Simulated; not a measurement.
# Cs: a trial structure relaxed

The task: take a trial cell of Cs to zero force and stress.

Computed with an electronic-structure code (DFT PBE, scalar-relativistic, plane waves, PAW, unless a step's input says otherwise).

## (1) The structure to begin with

The structure is hexagonal, space group P6/mmm (No. 191). Conventional cell: a = 7.900 Å, b = 7.900 Å, c = 14.000 Å, α = 90.00°, β = 90.00°, γ = 120.00°.

As a file:

```cif
data_structure
_symmetry_space_group_name_H-M 'P 1'
_symmetry_Int_Tables_number 1
_cell_length_a 7.8996
_cell_length_b 7.8996
_cell_length_c 14.0000
_cell_angle_alpha 90.000
_cell_angle_beta 90.000
_cell_angle_gamma 120.000
_cell_volume 756.60
loop_
_atom_site_label
_atom_site_type_symbol
_atom_site_fract_x
_atom_site_fract_y
_atom_site_fract_z
_atom_site_occupancy
Cs1 Cs 0.33333 0.66667 0.50000 1
Cs2 Cs 0.66667 0.33333 0.50000 1
```

Recipe of the guess: random sheet by layer group and Wyckoff sites. The dimensions are guesses.

It is a sheet, periodic along a and b, with vacuum along c; volumes and pressures of the box carry no meaning, and space groups named for it are those of the box.

## (2) The guess as it stands, on a coarse mesh

input.yaml reads:

```yaml
crystal:
  lattice:
    - [7.899563, 0.0, 0.0]
    - [-3.949781, 6.841222, 0.0]
    - [0.0, 0.0, 14.0]
  atoms:
    - { symbol: Cs, position: [0.33333333, 0.66666667, 0.5] }
    - { symbol: Cs, position: [0.66666667, 0.33333333, 0.5] }
  periodic: [true, true, false]
basis:
  ecutwfc: 420
kpoints:
  mp_grid: { grid: [3, 3, 1] }
hamiltonian:
  xc: pbe
scf:
  occupations: { method: gaussian, width: 0.1 }
  lower_state_search: "off"
output:
  forces: true
  stress: true
  eigenvalues: true
```

Launch:

```
$ dft run input.yaml --threads 1 --pin off --max-ram 2048MiB --backend cpu --events-out ev --progress --plain --runs-dir out
```

The program printed:

```text
[... 30 lines left out ...]
SCF 1 converged in 6 iterations: F = -11340.776600 eV  dr2 = 2.95e-8
SCF converged after 6 iterations
Free energy (F): -11340.776600 eV
Harris-Foulkes:  -11340.776600 eV  (|F-HF|=4.65e-8)
Internal energy: -11340.751518 eV  (E = F + TS)
E sigma→0 (E₀):  -11340.764059 eV
Entropy (-TS):   -0.025082 eV (-12.541 meV/atom)
Fermi energy:    -2.064897 eV
--- Per-component energies (eV) ---
  E_band       = -271.031225
  E_kinetic    = 281.188756
  E_local      = -3612.750378  (includes V_loc(G=0)·N_el)
  E_nonlocal   = 60.810789
  E_hartree    = 1644.906047
  E_xc         = -345.132389
  E_vxc        = -248.258404  (∫ρ·V_xc dr)
  E_paw        = -10133.668373  (= ΣΔE_a)
  E_vpaw       = -41.837003  (= ΣTr[D̂ρ^β])
  E_aug_tail   = -0.000003  (compensation charges beyond the density's cutoff)
  E_ewald      = 763.894033
  E_smearing   = -0.025082  (= −TS)
  E_closure    = -0.000000  (closes the sum)
  Σ components = -11340.776600   (vs F -11340.776600, Δ=0.00e0)
--- Forces (eV/Å), atoms counted from 1 ---
  atom   1  Cs     0.00000000     0.00000000     0.00000000
  atom   2  Cs    -0.00000000    -0.00000000     0.00000000
  max |Σ_I F_I| component: 6.94e-18 eV/Å
--- 2D stress c σ (N/m, compression-positive) ---
        0.273796       0.000000       0.000000
        0.000000       0.273796       0.000000
        0.000000       0.000000       0.000000
  P = ½ c Tr σ = 0.2738 N/m
--- Band table (eV) ---
  k-point 0: bands = ["-26.5112", "-26.4790", "-13.4270", "-13.4270", "-13.3457", "-13.2819", "-13.1859", "-13.1859", "-3.2379", "-1.4793 (-1.4799°)", "-0.9992", "-0.7724", "-0.7724"]
  k-point 1: bands = ["-26.5044", "-26.4858", "-13.4424", "-13.3882", "-13.3323", "-13.2955", "-13.2277", "-13.1691", "-2.7774", "-1.5302 (-1.5302°)", "-1.3134 (-1.3136°)", "-1.2411", "-0.8616"]
  k-point 2: bands = ["-26.4951", "-26.4951", "-13.4576", "-13.3140", "-13.3140", "-13.3087", "-13.3087", "-13.1531", "-2.0649", "-2.0649", "-1.7908", "-1.2250", "-0.9202"]
  ° read free of the cell's end (the report's vacuum.weakly_bound_levels)
```

Wall time 5.6 s (1 thread of Arm Neoverse V2, shared host); peak memory 0.84 GiB.

Read-out: largest force 0.00 eV/Å, gap on this mesh none (metal). A cheap, loose relaxation comes first.

## (3) Coarse relaxation

Changes to input.yaml since step 2:

```diff
@@ -22 +22,6 @@
   eigenvalues: true
+relax:
+  adjacent_minimum: "off"
+  f_tol: 0.04
+  max_steps: 70
+  cell: { stress_2d_tol: 0.16 }
```

Launch:

```
$ dft run input.yaml --threads 1 --pin off --max-ram 2048MiB --backend cpu --events-out ev --progress --plain --runs-dir out
```

The program printed:

```text
Warning: crystal.periodic: the lattice vector that does not repeat stood 0.000° off the slab's normal, 14.000 Å along it as the deck builds it. The run solves the slab on a vector along the normal, 23.800 Å long, with every atom where it was (on the deck's vector they left 14.00 Å outside them, and the widest stretch free of ions among them is 0.00 Å). A fractional position that the run reports is one of the run's cell, which starts as this one, and not of the deck's: it goes into a deck with that cell's vectors. The slab on that cell runs as it stands in a deck that lists each atom with its symbol and moment, types crystal.periodic and leaves out crystal.checkpoint, crystal.saddle_side, crystal.structure_sha256, crystal.space_group, crystal.setting, crystal.reduce_to_primitive, crystal.supercell, crystal.defects and each atom's wyckoff. Where those keys changed the vectors of the plane, lay the indices of each lattice_plane and lattice_line anew on these rows. Along the normal they count this vector already. An outside_sphere can name other atoms there (type this run's as sites). In the order of the run's atom list the slab is: crystal.lattice: [[7.899563, 0.0, 0.0], [-3.949781, 6.841222, 0.0], [0.0, -0.0, 23.8]]; position: [0.3333333299999999, 0.6666666699999999, 0.2941176470588235]; position: [0.6666666699999999, 0.3333333299999999, 0.2941176470588235];
Warning: RAYON_NUM_THREADS=1 ignored (pool sized by the plan → 1); use --threads N
crystal.periodic: the lattice vector that does not repeat stood 0.000° off the slab's normal, 14.000 Å along it as the deck builds it. The run solves the slab on a vector along the normal, 23.800 Å long, with every atom where it was (on the deck's vector they left 14.00 Å outside them, and the widest stretch free of ions among them is 0.00 Å). A fractional position that the run reports is one of the run's cell, which starts as this one, and not of the deck's: it goes into a deck with that cell's vectors. The slab on that cell runs as it stands in a deck that lists each atom with its symbol and moment, types crystal.periodic and leaves out crystal.checkpoint, crystal.saddle_side, crystal.structure_sha256, crystal.space_group, crystal.setting, crystal.reduce_to_primitive, crystal.supercell, crystal.defects and each atom's wyckoff. Where those keys changed the vectors of the plane, lay the indices of each lattice_plane and lattice_line anew on these rows. Along the normal they count this vector already. An outside_sphere can name other atoms there (type this run's as sites). In the order of the run's atom list the slab is: crystal.lattice: [[7.899563, 0.0, 0.0], [-3.949781, 6.841222, 0.0], [0.0, -0.0, 23.8]]; position: [0.3333333299999999, 0.6666666699999999, 0.2941176470588235]; position: [0.6666666699999999, 0.3333333299999999, 0.2941176470588235];
Engine: dft, aarch64-unknown-linux-gnu
Pseudopotentials: kind: paw
Pseudopotential: Cs, paw, valence charge 9, recommended cutoff 420 eV (normal), Cs.paw
Functional definition: PBE
  parameter kappa = 0.804
  parameter beta = 0.06672455060314922
  exchange = pbe_x(kappa = kappa, mu = beta*pi^2/3)
  correlation = pbe_c(beta = beta)
Crystal: 2 atoms, lattice volume = 1286.215 Å³
Basis set: ecut = 420 eV, 25081 PW (Γ), exchange–correlation on 108×108×320 points (8 copies of the dense FFT grid, shifted against one another)
Bands: 13, of which v1, the nominal top of the filled ones, is band 9 counted from 1 (8 counted from 0)
Symmetry: 24 space group operations
Space group: P6/mmm (ITA 191), of the structure as read, at distance tolerance 1.1e-4 Å
k-points: 3 of 9
Non-local potential: Cs, projectors of the file, l = 0: 3, l = 1: 2, l = 2: 2, l = 3: 2
PAW form: soft (Blöchl's): semilocal exchange-correlation on the pseudo side does not see the compensation charge
PAW one-centre angular grid: Cs, 194 points (default); XC on 64 Gauss nodes
Initial density: superposition of atomic densities (neutral atoms: chi_scale 0, normalization atom), corrected by the library's trained network
Initial wavefunctions: pseudopotential atomic-orbital guess
Functional: x = pbe(κ = 0.804, μ = 0.2195149727645171), c = pbe(β = 0.06672455060314922)
SCF iter   1: F=—  HF=-11340.771318 eV  |F-HF|=—  |Δ(HF+E_count)|=         —  Δρ=3.13e-4  dr2=3.42e-3  ethr=1.77e-3  ⟨swp⟩=16.3  Hψ=404  notcnv=0
preconditioner: auto → LDOS  [metal: Δε(μ)=0.000 eV  Ē_g=1.393 eV  σ=0.100 eV  W_gap=0.00  n_scr=52 (ndim 8)  ℏωp=1.5 eV  f_vac=0.697  D(μ)=5.02/eV (n_scr^D=6)  β→1.0]
SCF iter   2: F=—  HF=-11340.776080 eV  |F-HF|=—  |Δ(HF+E_count)|=   4.76e-3  Δρ=1.25e-4  dr2=3.27e-4  ethr=1.90e-5  ⟨swp⟩=3.3  Hψ=105  notcnv=0
SCF iter   3: F=—  HF=-11340.776486 eV  |F-HF|=—  |Δ(HF+E_count)|=   4.07e-4  Δρ=4.38e-5  dr2=5.46e-5  ethr=1.82e-6  ⟨swp⟩=2.7  Hψ=70  notcnv=0
SCF iter   4: F=—  HF=-11340.776593 eV  |F-HF|=—  |Δ(HF+E_count)|=   1.06e-4  Δρ=8.74e-6  dr2=3.68e-6  ethr=3.03e-7  ⟨swp⟩=3.7  Hψ=81  notcnv=0
SCF iter   5: F=—  HF=-11340.776600 eV  |F-HF|=—  |Δ(HF+E_count)|=   6.84e-6  Δρ=2.73e-6  dr2=3.54e-7  ethr=2.04e-8  ⟨swp⟩=4.0  Hψ=85  notcnv=0
SCF iter   6: F=-11340.776600 eV  HF=-11340.776600 eV  |F-HF|=4.64e-8  |Δ(HF+E_count)|=   5.18e-7  Δρ=7.38e-7  dr2=2.95e-8  ethr=5.56e-10  ⟨swp⟩=15.3  Hψ=260  notcnv=0
SCF 1 converged in 6 iterations: F = -11340.776600 eV  dr2 = 2.95e-8
relax step   1: F+E_penalty+E_count = -11340.77660014 eV  Δ(F+E_penalty+E_count) = +0.000e0 eV  max|allowed force component| = 1.388e-17 eV/Å  Δτ_max = 0.0000 Å  P = +0.274 N/m  Ω = 1286.215 Å³  fix = [c, alpha, beta]  reactions: c +0.000 N/m  (6 SCF iters, dr2 threshold 1.00e-7 eV, accepted)
Crystal: 2 atoms, lattice volume = 1298.504 Å³
Basis set: ecut = 420 eV, 25249 PW (Γ), exchange–correlation on 108×108×320 points (8 copies of the dense FFT grid, shifted against one another)
Initial density: handed on by an earlier stage of this run
Initial wavefunctions: those handed on with the density
iter 1 solved again at ethr=8.76e-7 eV; its pass at ethr=3.10e-3 eV (dr2=1.58e-4 eV) is discarded
SCF iter   1: F=—  HF=-11340.785092 eV  |F-HF|=—  |Δ(HF+E_count)|=         —  Δρ=1.56e-5  dr2=1.27e-5  ethr=8.76e-7  ⟨swp⟩=3.0  Hψ=369  notcnv=0
preconditioner: auto → LDOS  [insulator: Δε(μ)=0.703 eV  Ē_g=1.530 eV  σ=0.100 eV  W_gap=0.50  n_scr=52 (ndim 8)  ℏωp=1.5 eV  f_vac=0.699  D(μ)=5.02/eV (n_scr^D=6)  ε∞_Penn≈1.9  β→1.0]
SCF iter   2: F=—  HF=-11340.785129 eV  |F-HF|=—  |Δ(HF+E_count)|=   3.72e-5  Δρ=8.72e-6  dr2=1.89e-6  ethr=7.06e-8  ⟨swp⟩=2.7  Hψ=65  notcnv=0
SCF iter   3: F=—  HF=-11340.785130 eV  |F-HF|=—  |Δ(HF+E_count)|=   1.34e-6  Δρ=3.24e-6  dr2=4.39e-7  ethr=1.05e-8  ⟨swp⟩=2.0  Hψ=67  notcnv=0
SCF iter   4: F=-11340.785130 eV  HF=-11340.785130 eV  |F-HF|=3.52e-8  |Δ(HF+E_count)|=   1.80e-7  Δρ=7.91e-7  dr2=3.24e-8  ethr=1.04e-9  ⟨swp⟩=9.0  Hψ=242  notcnv=0
SCF 2 converged in 4 iterations: F = -11340.785130 eV  dr2 = 3.24e-8
relax step   2: F+E_penalty+E_count = -11340.78513038 eV  Δ(F+E_penalty+E_count) = -8.530e-3 eV  max|allowed force component| = 2.660e-17 eV/Å  Δτ_max = 0.0000 Å  P = +0.256 N/m  Ω = 1298.504 Å³  energy of the carried Pulay correction = -3.230e-6 eV  fix = [c, alpha, beta]  reactions: c +0.000 N/m  (4 SCF iters, dr2 threshold 1.87e-7 eV, accepted)
Crystal: 2 atoms, lattice volume = 1427.564 Å³
Basis set: ecut = 420 eV, 27859 PW (Γ), exchange–correlation on 108×108×320 points (8 copies of the dense FFT grid, shifted against one another)
iter 1 solved again at ethr=4.23e-6 eV; its pass at ethr=3.10e-3 eV (dr2=7.61e-4 eV) is discarded
SCF iter   1: F=—  HF=-11340.842495 eV  |F-HF|=—  |Δ(HF+E_count)|=         —  Δρ=1.34e-4  dr2=1.02e-3  ethr=4.23e-6  ⟨swp⟩=4.0  Hψ=458  notcnv=0
preconditioner: auto → LDOS  [metal: Δε(μ)=0.000 eV  Ē_g=1.402 eV  σ=0.100 eV  W_gap=0.00  n_scr=50 (ndim 8)  ℏωp=1.4 eV  f_vac=0.702  D(μ)=5.02/eV (n_scr^D=6)  β→1.0]
SCF iter   2: F=—  HF=-11340.844707 eV  |F-HF|=—  |Δ(HF+E_count)|=   2.21e-3  Δρ=7.71e-5  dr2=1.58e-4  ethr=4.23e-6  ⟨swp⟩=2.7  Hψ=80  notcnv=0
SCF iter   3: F=—  HF=-11340.844869 eV  |F-HF|=—  |Δ(HF+E_count)|=   1.61e-4  Δρ=2.70e-5  dr2=3.57e-5  ethr=8.79e-7  ⟨swp⟩=2.0  Hψ=67  notcnv=0
SCF iter   4: F=—  HF=-11340.844881 eV  |F-HF|=—  |Δ(HF+E_count)|=   1.23e-5  Δρ=6.92e-6  dr2=3.83e-6  ethr=1.98e-7  ⟨swp⟩=2.0  Hψ=61  notcnv=0
SCF iter   5: F=—  HF=-11340.844883 eV  |F-HF|=—  |Δ(HF+E_count)|=   2.41e-6  Δρ=2.19e-6  dr2=3.26e-7  ethr=2.13e-8  ⟨swp⟩=3.7  Hψ=75  notcnv=0
SCF iter   6: F=-11340.844884 eV  HF=-11340.844884 eV  |F-HF|=2.87e-8  |Δ(HF+E_count)|=   2.48e-7  Δρ=6.06e-7  dr2=2.39e-8  ethr=9.10e-10  ⟨swp⟩=9.3  Hψ=215  notcnv=0
SCF 3 converged in 6 iterations: F = -11340.844884 eV  dr2 = 2.39e-8
relax step   3: F+E_penalty+E_count = -11340.84488359 eV  Δ(F+E_penalty+E_count) = -5.975e-2 eV  max|allowed force component| = 1.619e-17 eV/Å  Δτ_max = 0.0000 Å  P = +0.108 N/m  Ω = 1427.564 Å³  energy of the carried Pulay correction = -3.540e-5 eV  fix = [c, alpha, beta]  reactions: c +0.000 N/m  (6 SCF iters, dr2 threshold 1.64e-7 eV, accepted)
Crystal: 2 atoms, lattice volume = 1534.900 Å³
Basis set: ecut = 420 eV, 30025 PW (Γ), exchange–correlation on 108×108×320 points (8 copies of the dense FFT grid, shifted against one another)
iter 1 solved again at ethr=1.87e-6 eV; its pass at ethr=3.10e-3 eV (dr2=3.36e-4 eV) is discarded
SCF iter   1: F=—  HF=-11340.860596 eV  |F-HF|=—  |Δ(HF+E_count)|=         —  Δρ=8.95e-5  dr2=4.43e-4  ethr=1.87e-6  ⟨swp⟩=4.7  Hψ=442  notcnv=0
preconditioner: auto → LDOS  [metal: Δε(μ)=0.000 eV  Ē_g=1.397 eV  σ=0.100 eV  W_gap=0.00  n_scr=50 (ndim 8)  ℏωp=1.3 eV  f_vac=0.703  D(μ)=5.02/eV (n_scr^D=4)  β→1.0]
SCF iter   2: F=—  HF=-11340.862986 eV  |F-HF|=—  |Δ(HF+E_count)|=   2.39e-3  Δρ=5.08e-5  dr2=8.03e-5  ethr=1.87e-6  ⟨swp⟩=3.0  Hψ=78  notcnv=0
SCF iter   3: F=—  HF=-11340.863039 eV  |F-HF|=—  |Δ(HF+E_count)|=   5.30e-5  Δρ=1.89e-5  dr2=2.09e-5  ethr=4.46e-7  ⟨swp⟩=2.0  Hψ=67  notcnv=0
SCF iter   4: F=—  HF=-11340.863052 eV  |F-HF|=—  |Δ(HF+E_count)|=   1.30e-5  Δρ=5.47e-6  dr2=3.22e-6  ethr=1.16e-7  ⟨swp⟩=2.0  Hψ=61  notcnv=0
SCF iter   5: F=—  HF=-11340.863050 eV  |F-HF|=—  |Δ(HF+E_count)|=   1.89e-6  Δρ=1.88e-6  dr2=2.50e-7  ethr=1.79e-8  ⟨swp⟩=2.7  Hψ=65  notcnv=0
SCF iter   6: F=—  HF=-11340.863083 eV  |F-HF|=—  |Δ(HF+E_count)|=   3.27e-5  Δρ=5.17e-7  dr2=1.77e-8  ethr=1.39e-9  ⟨swp⟩=3.0  Hψ=66  notcnv=0
SCF iter   7: F=—  HF=-11340.863083 eV  |F-HF|=—  |Δ(HF+E_count)|=   2.75e-8  Δρ=1.64e-7  dr2=1.23e-9  ethr=9.86e-11  ⟨swp⟩=3.0  Hψ=75  notcnv=0
SCF iter   8: F=-11340.863083 eV  HF=-11340.863083 eV  |F-HF|=2.84e-10  |Δ(HF+E_count)|=   2.78e-9  Δρ=5.80e-8  dr2=1.22e-10  ethr=1.14e-12  ⟨swp⟩=9.3  Hψ=231  notcnv=0
SCF 4 converged in 8 iterations: F = -11340.863083 eV  dr2 = 1.22e-10
relax step   4: F+E_penalty+E_count = -11340.86308283 eV  Δ(F+E_penalty+E_count) = -1.820e-2 eV  max|allowed force component| = 1.503e-17 eV/Å  Δτ_max = 0.0000 Å  P = +0.026 N/m  Ω = 1534.900 Å³  energy of the carried Pulay correction = -5.992e-5 eV  fix = [c, alpha, beta]  reactions: c +0.000 N/m  (8 SCF iters, accepted)
Basis set: ecut = 420 eV, 30025 PW (Γ), exchange–correlation on 120×120×320 points (8 copies of the dense FFT grid, shifted against one another)
Initial wavefunctions: pseudopotential atomic-orbital guess (no wavefunctions were taken with the density)
iter 1 solved again at ethr=6.26e-7 eV; its pass at ethr=3.10e-3 eV (dr2=1.13e-4 eV) is discarded
SCF iter   1: F=—  HF=-11340.863639 eV  |F-HF|=—  |Δ(HF+E_count)|=         —  Δρ=1.53e-5  dr2=4.05e-7  ethr=6.26e-7  ⟨swp⟩=15.7  Hψ=602  notcnv=0
preconditioner: auto → LDOS  [metal: Δε(μ)=0.000 eV  Ē_g=1.397 eV  σ=0.100 eV  W_gap=0.00  n_scr=50 (ndim 8)  ℏωp=1.3 eV  f_vac=0.702  D(μ)=5.02/eV (n_scr^D=4)  β→1.0]
SCF iter   2: F=—  HF=-11340.863575 eV  |F-HF|=—  |Δ(HF+E_count)|=   6.44e-5  Δρ=8.09e-7  dr2=3.92e-9  ethr=2.25e-9  ⟨swp⟩=2.7  Hψ=77  notcnv=0
SCF iter   3: F=-11340.863575 eV  HF=-11340.863575 eV  |F-HF|=5.57e-10  |Δ(HF+E_count)|=   2.01e-8  Δρ=6.09e-8  dr2=1.38e-10  ethr=1.14e-12  ⟨swp⟩=19.0  Hψ=296  notcnv=0
SCF 5 converged in 3 iterations: F = -11340.863575 eV  dr2 = 1.38e-10
relax step   5: F+E_penalty+E_count = -11340.86357489 eV  Δ(F+E_penalty+E_count) = -4.921e-4 eV  max|allowed force component| = 1.908e-17 eV/Å  Δτ_max = 0.0000 Å  P = +0.028 N/m  Ω = 1534.900 Å³  fix = [c, alpha, beta]  reactions: c +0.000 N/m  stress off target by 2.83e-2 N/m on what of the cell is left free  SCF on the basis re-selected at this cell (its energy is not comparable with the rows above)  (3 SCF iters)
basis re-selected at this cell: Δ(F+E_penalty+E_count) = -4.921e-4 eV, ΔP = +0.002 N/m vs the last step (what re-selecting the basis moved, of the pressure what is left beyond the Pulay correction that the steps carried, after the strain that the cell walked since its last selection, with what the two solves' SCF thresholds leave and, on support functions, any second-order correction that the steps lacked; it is no measure of the basis error at this ecutwfc). The dense FFT grid was sized anew with the basis: this SCF ran on 60×60×160 points, the steps before it on 54×54×160, so part of this shift can come from that change (see relax.cell in the input reference). This SCF's stress stands 2.83e-2 N/m from its target on what of the cell is left free (relax.cell.stress_2d_tol is 1.60e-1 N/m) and its largest allowed force component is 1.91e-17 eV/Å (relax.f_tol is 4.00e-2 eV/Å): within both
SCF converged after 3 iterations
Free energy (F): -11340.863575 eV
Harris-Foulkes:  -11340.863575 eV  (|F-HF|=5.57e-10)
Internal energy: -11340.838500 eV  (E = F + TS)
E sigma→0 (E₀):  -11340.851037 eV
Entropy (-TS):   -0.025075 eV (-12.538 meV/atom)
Fermi energy:    -2.141035 eV
--- Per-component energies (eV) ---
  E_band       = -270.308301
  E_kinetic    = 280.616471
  E_local      = -3234.078344  (includes V_loc(G=0)·N_el)
  E_nonlocal   = 60.647667
  E_hartree    = 1456.010251
  E_xc         = -344.757725
  E_vxc        = -247.754520  (∫ρ·V_xc dr)
  E_paw        = -10133.600923  (= ΣΔE_a)
  E_vpaw       = -41.759777  (= ΣTr[D̂ρ^β])
  E_aug_tail   = -0.000003  (compensation charges beyond the density's cutoff)
  E_ewald      = 574.324105
  E_smearing   = -0.025075  (= −TS)
  E_closure    = 0.000000  (closes the sum)
  Σ components = -11340.863575   (vs F -11340.863575, Δ=0.00e0)
--- Forces (eV/Å), atoms counted from 1 ---
  atom   1  Cs    -0.00000000    -0.00000000     0.00000000
  atom   2  Cs     0.00000000     0.00000000    -0.00000000
  max |Σ_I F_I| component: 4.63e-18 eV/Å
--- 2D stress c σ (N/m, compression-positive) ---
        0.028290       0.000000       0.000000
        0.000000       0.028290       0.000000
        0.000000       0.000000       0.000000
  P = ½ c Tr σ = 0.0283 N/m
--- Band table (eV) ---
  k-point 0: bands = ["-26.4714", "-26.4609", "-13.3144", "-13.3144", "-13.3026", "-13.2760", "-13.2025", "-13.2025", "-3.0465", "-1.3567 (-1.3574°)", "-0.8330", "-0.7674", "-0.7674"]
  k-point 1: bands = ["-26.4692", "-26.4631", "-13.3210", "-13.2969", "-13.2956", "-13.2816", "-13.2221", "-13.1956", "-2.6922", "-1.5925 (-1.5925°)", "-1.1936 (-1.1940°)", "-1.1901", "-0.7975"]
  k-point 2: bands = ["-26.4661", "-26.4661", "-13.3274", "-13.2893", "-13.2893", "-13.2591", "-13.2591", "-13.1890", "-2.1410", "-2.1410", "-1.5820", "-1.0258", "-0.8828"]
  ° read free of the cell's end (the report's vacuum.weakly_bound_levels)
--- Relaxed structure (4 steps of the walk, 4 accepted, 1 SCFs on fresh bases) ---
  F+E_penalty+E_count = -11340.86357489 eV   max|allowed force component| = 1.908e-17 eV/Å   (the final SCF, on the basis selected at the relaxed cell)
  cell:  # Å, volume = 1534.9000 Å³
    - [8.629512174380732, -3.153498022518255e-7, 0.0]
    - [-4.314755814089426, 7.473376922955704, 0.0]
    - [0.0, 0.0, 23.8]
  atoms:
    - { symbol: Cs, position: [0.33333333333333315, 0.6666666666666665, 0.2941176470588235] }
    - { symbol: Cs, position: [0.6666666666666665, 0.3333333333333332, 0.2941176470588235] }
```

Run time: 29 s. Hardware: 1 thread of Arm Neoverse V2, shared host; peak memory 0.96 GiB.

Relaxation path:

```csv
step,energy from step 1 (eV/cell),largest force component (eV/Å),area (Å²)
1,0.0000,0.0000,54.043
2,-0.0085,0.0000,54.559
3,-0.0683,0.0000,59.982
4,-0.0865,0.0000,64.492
5,-0.0870,0.0000,64.492
```

Step 1 is the start. The plane-wave basis is chosen anew at step 5, where the geometry repeats and the energy can jump. The program itself set the box along c to 23.8 Å, to cut off the images.

```csv
,before,after
a (Å),7.900,8.630
b (Å),7.900,8.630
γ (°),120.0,120.0
area (Å²/atom),27.02,32.25
thickness between outermost nuclei (Å),0.00,0.00
shortest distance (Å),4.561,4.982
layer group,p6/mmm (No. 80),p6/mmm (No. 80)
```

(Continued in part 2 of 2.)
